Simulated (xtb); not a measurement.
# C2H4BCl (SMILES ClB1CC1): GFN1-xTB

What is the vertical electron affinity of C2H4BCl at GFN1-xTB? 

Program for the calculation: xtb 6.7.1.

12 further runs of the same task are left out: 12 set aside as unsound or not needed.

**1. The system as given**

The species is C2H4BCl (8 atoms), meant as a singlet with charge 0. SMILES: `ClB1CC1`. The coordinates come from a PBE0-D4/def2-TZVP relaxation.

Bond lengths: Cl1–B2 1.717 Å, B2–C3 1.513 Å, B2–C4 1.513 Å, C3–C4 1.562 Å, C3–H5 1.086 Å, C3–H6 1.086 Å, C4–H7 1.086 Å, C4–H8 1.087 Å. Some angles: Cl1–B2–C3 148.9°, Cl1–B2–C4 148.9°, C3–B2–C4 62.1°, B2–C3–C4 58.9°, B2–C4–C3 58.9°, B2–C3–H5 120.4°, B2–C3–H6 120.4°, C4–C3–H5 117.0°, C4–C3–H6 117.0°, B2–C4–H7 120.4°.

**2. Energy and forces at GFN1-xTB**

Input file .CHRG:

```
0
```

Input file .UHF:

```
0
```

Input file struc.xyz:

```xyz
8

Cl    -2.49300     0.74270    -0.41970
B     -0.86860     0.25640    -0.15200
C      0.56470     0.63520     0.15160
C      0.15130    -0.85700    -0.05140
H      1.18970     1.08290    -0.61610
H      0.85370     0.93500     1.15510
H      0.51530    -1.35230    -0.94730
H      0.17910    -1.50010     0.82390
```

Launch:

```console
$ xtb struc.xyz --gfn 1 --grad > xtb.out 2> xtb.err
```

Log:

```text
* xtb version 6.7.1
[...]
          :  # basis functions                  30          :
[...]
          :  # electrons                        22          :
[...]
          :  Hamiltonian                  GFN1-xTB          :
[...]
          :  net charge                          0          :
          :  unpaired electrons                  0          :
[...]
   *** convergence criteria satisfied after 10 iterations ***
[...]
         ::                     SUMMARY                     ::
         :::::::::::::::::::::::::::::::::::::::::::::::::::::
         :: total energy             -12.034378804752 Eh    ::
         :: gradient norm              0.016713119474 Eh/a0 ::
         :: HOMO-LUMO gap              4.063529322862 eV    ::
         ::.................................................::
         :: SCC energy               -12.172082071335 Eh    ::
         :: -> electrostatic           0.004073459713 Eh    ::
         :: repulsion energy           0.139921037663 Eh    ::
         :: dispersion energy         -0.002217771080 Eh    ::
         :: halogen bond corr.         0.000000000000 Eh    ::
         :: add. restraining           0.000000000000 Eh    ::
         :: total charge              -0.000000000000 e     ::
         :::::::::::::::::::::::::::::::::::::::::::::::::::::
[...]
        11        2.0000           -0.4090878             -11.1318 (HOMO)
        12                         -0.2597559              -7.0683 (LUMO)
[...]
     #   Z sym  total        # sym  WBO       # sym  WBO       # sym  WBO
 ---------------------------------------------------------------------------
     1  17      1.280 --     2      1.170
     2   5      3.269 --     1      1.170     3      1.016     4      1.016
     3   6      3.923 --     2      1.016     6      0.963     5      0.963
                             4      0.931
     4   6      3.923 --     2      1.016     7      0.963     8      0.963
                             3      0.931
     5   1      1.002 --     3      0.963
     6   1      1.002 --     3      0.963
     7   1      1.002 --     4      0.963
     8   1      1.002 --     4      0.963
 ---------------------------------------------------------------------------
[...]
          | TOTAL ENERGY              -12.034378804752 Eh   |
          | GRADIENT NORM               0.016713119474 Eh/α |
          | HOMO-LUMO GAP               4.063529322862 eV   |
           -------------------------------------------------
[...]
```

Standard error:

```text
normal termination of xtb
```

It took 0.022 s on 1 thread of Arm Neoverse V1, shared host.

**3. The doublet anion at the same level**

Input file struc.xyz:

```xyz
8

Cl    -2.49300000     0.74270000    -0.41970000
B     -0.86860000     0.25640000    -0.15200000
C      0.56470000     0.63520000     0.15160000
C      0.15130000    -0.85700000    -0.05140000
H      1.18970000     1.08290000    -0.61610000
H      0.85370000     0.93500000     1.15510000
H      0.51530000    -1.35230000    -0.94730000
H      0.17910000    -1.50010000     0.82390000
```

Launch:

```console
$ xtb --chrg -1 --uhf 1 --json --grad --gfn 1 -- struc.xyz > out.txt
```

Log:

```text
* xtb version 6.7.1
[...]
          :  # basis functions                  30          :
[...]
          :  # electrons                        23          :
[...]
          :  Hamiltonian                  GFN1-xTB          :
[...]
          :  net charge                         -1          :
          :  unpaired electrons                  1          :
[...]
   *** convergence criteria satisfied after 8 iterations ***
[...]
         ::                     SUMMARY                     ::
         :::::::::::::::::::::::::::::::::::::::::::::::::::::
         :: total energy             -12.164324569568 Eh    ::
         :: gradient norm              0.066576731327 Eh/a0 ::
         :: HOMO-LUMO gap              2.192700830992 eV    ::
         ::.................................................::
         :: SCC energy               -12.302027836152 Eh    ::
         :: -> electrostatic           0.103809822935 Eh    ::
         :: repulsion energy           0.139921037663 Eh    ::
         :: dispersion energy         -0.002217771080 Eh    ::
         :: halogen bond corr.         0.000000000000 Eh    ::
         :: add. restraining           0.000000000000 Eh    ::
         :: total charge              -1.000000000000 e     ::
         :::::::::::::::::::::::::::::::::::::::::::::::::::::
[...]
        12        1.0000           -0.0017691              -0.0481 (HOMO)
        13                          0.0788112               2.1446 (LUMO)
[...]
     #   Z sym  total        # sym  WBO       # sym  WBO       # sym  WBO
 ---------------------------------------------------------------------------
     1  17      1.056 --     2      0.974
     2   5      3.028 --     1      0.974     3      0.973     4      0.973
     3   6      3.888 --     2      0.973     6      0.972     5      0.972
                             4      0.935
     4   6      3.888 --     2      0.973     7      0.972     8      0.972
                             3      0.935
     5   1      1.023 --     3      0.972
     6   1      1.023 --     3      0.972
     7   1      1.023 --     4      0.972
     8   1      1.023 --     4      0.972
 ---------------------------------------------------------------------------
[...]
          | TOTAL ENERGY              -12.164324569568 Eh   |
          | GRADIENT NORM               0.066576731327 Eh/α |
          | HOMO-LUMO GAP               2.192700830992 eV   |
           -------------------------------------------------
[...]
```

Standard error:

```text
normal termination of xtb
```

It took 0.022 s on 1 thread of Arm Neoverse V1, shared host.

**4. Outcome**

Level: GFN1-xTB.

| quantity | value |
| --- | --- |
| singlet C2H4BCl: total energy | -12.03438 Eh |
| singlet C2H4BCl: dipole moment | 0.89 D |
| singlet C2H4BCl: HOMO energy | -11.13 eV |
| singlet C2H4BCl: LUMO energy | -7.07 eV |
| singlet C2H4BCl: HOMO–LUMO gap | 4.06 eV |
| singlet C2H4BCl: dispersion energy | -5.82 kJ/mol |
| singlet C2H4BCl: largest force on an atom | 0.648 eV/Å |
| doublet anion: total energy | -12.16432 Eh |
| doublet anion: HOMO energy (partly filled) | -0.05 eV |
| doublet anion: LUMO energy | 2.14 eV |
| doublet anion: dispersion energy | -5.82 kJ/mol |
| doublet anion: largest force on an atom | 3.054 eV/Å |
| vertical electron affinity (to the doublet anion) | 3.536 eV |

**Reading.** At fixed nuclei the extra electron is bound by 3.54 eV (341 kJ/mol). The largest force (singlet C2H4BCl) is 0.65 eV/Å: the shape isn't a stationary point for this species at this level. A minimal valence basis can't be trusted even for the sign of an electron affinity. xTB total energies overstate such differences by several eV unless an empirical shift is taken off; none is applied here.
